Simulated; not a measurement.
# Mn5Ge3: the cost of one run

Method: DFT r²SCAN, scalar-relativistic, plane waves, PAW (the target; the first runs use scalar-relativistic PBE).

## Step 1: The starting structure

The structure is hexagonal, space group P6_3/mcm (No. 193). The conventional cell has a = 7.200 Å, b = 7.200 Å, c = 4.998 Å, α = 90.00°, β = 90.00°, γ = 120.00°. Mn (site symmetry m2m) is surrounded by 5 Ge at 2.48 to 2.73 Å. Mn (site symmetry 32) has 2 Mn at 2.50 Å and 6 Ge at 2.54 Å as nearest neighbours. Ge (site symmetry m2m) has 9 Mn at 2.48 to 2.73 Å as nearest neighbours.

Structure file:

```
CELL_PARAMETERS angstrom
7.19969 0.00000 0.00000
-3.59984 6.23511 0.00000
0.00000 0.00000 4.99794
ATOMIC_POSITIONS crystal
Mn 0.24142 0.24142 0.75000
Mn 0.00000 0.75858 0.75000
Mn 0.75858 0.00000 0.75000
Mn 0.24142 0.00000 0.25000
Mn 0.33333 0.66667 0.00000
Mn 0.75858 0.75858 0.25000
Mn 0.66667 0.33333 0.00000
Mn 0.00000 0.24142 0.25000
Mn 0.33333 0.66667 0.50000
Mn 0.66667 0.33333 0.50000
Ge 0.60556 0.00000 0.25000
Ge 0.60556 0.60556 0.75000
Ge 0.00000 0.60556 0.25000
Ge 0.00000 0.39444 0.75000
Ge 0.39444 0.39444 0.25000
Ge 0.39444 0.00000 0.75000
```

Starting moments: Mn 3.50 μB.

## Step 2: Relaxing cell and atoms (PBE, 4×4×4 mesh)

input.yaml reads:

```yaml
crystal:
  lattice:
    - [7.1996863594, 0.0, 0.0]
    - [-3.5998431797, 6.2351112865, 0.0]
    - [0.0, 0.0, 4.9979406806]
  atoms:
    - { symbol: Mn, position: [0.24141583, 0.24141583, 0.75], spin: 3.5 }
    - { symbol: Mn, position: [0.0, 0.75858416, 0.75], spin: 3.5 }
    - { symbol: Mn, position: [0.75858416, 0.0, 0.75], spin: 3.5 }
    - { symbol: Mn, position: [0.24141583, 0.0, 0.25], spin: 3.5 }
    - { symbol: Mn, position: [0.33333333, 0.66666667, 0.0], spin: 3.5 }
    - { symbol: Mn, position: [0.75858416, 0.75858416, 0.25], spin: 3.5 }
    - { symbol: Mn, position: [0.66666667, 0.33333333, 0.0], spin: 3.5 }
    - { symbol: Mn, position: [0.0, 0.24141583, 0.25], spin: 3.5 }
    - { symbol: Mn, position: [0.33333333, 0.66666667, 0.5], spin: 3.5 }
    - { symbol: Mn, position: [0.66666667, 0.33333333, 0.5], spin: 3.5 }
    - { symbol: Ge, position: [0.60555643, 0.0, 0.25] }
    - { symbol: Ge, position: [0.60555643, 0.60555643, 0.75] }
    - { symbol: Ge, position: [0.0, 0.60555643, 0.25] }
    - { symbol: Ge, position: [0.0, 0.39444357, 0.75] }
    - { symbol: Ge, position: [0.39444357, 0.39444357, 0.25] }
    - { symbol: Ge, position: [0.39444357, 0.0, 0.75] }
basis:
  ecutwfc: 420
  ecutrho_ratio: 4
kpoints:
  mp_grid: { grid: [4, 4, 4] }
hamiltonian:
  xc: pbe
scf:
  occupations: { method: gaussian, width: 0.05 }
output:
  forces: true
  stress: true
  eigenvalues: true
  populations: true
magnetization:
  spin_polarized: true
relax:
  f_tol: 0.03
  max_steps: 60
  cell: { stress_tol: 0.3 }
```

Run with:

```bash
dft run input.yaml --threads 8 --pin off --max-ram 22528MiB --backend cpu --events-out ev --progress --plain --runs-dir out
```

Q: Estimate wall time and peak memory on 8 threads of AMD EPYC 7R43 (Zen 3), shared host.

About 63 s, with a peak of 2.1 GiB.
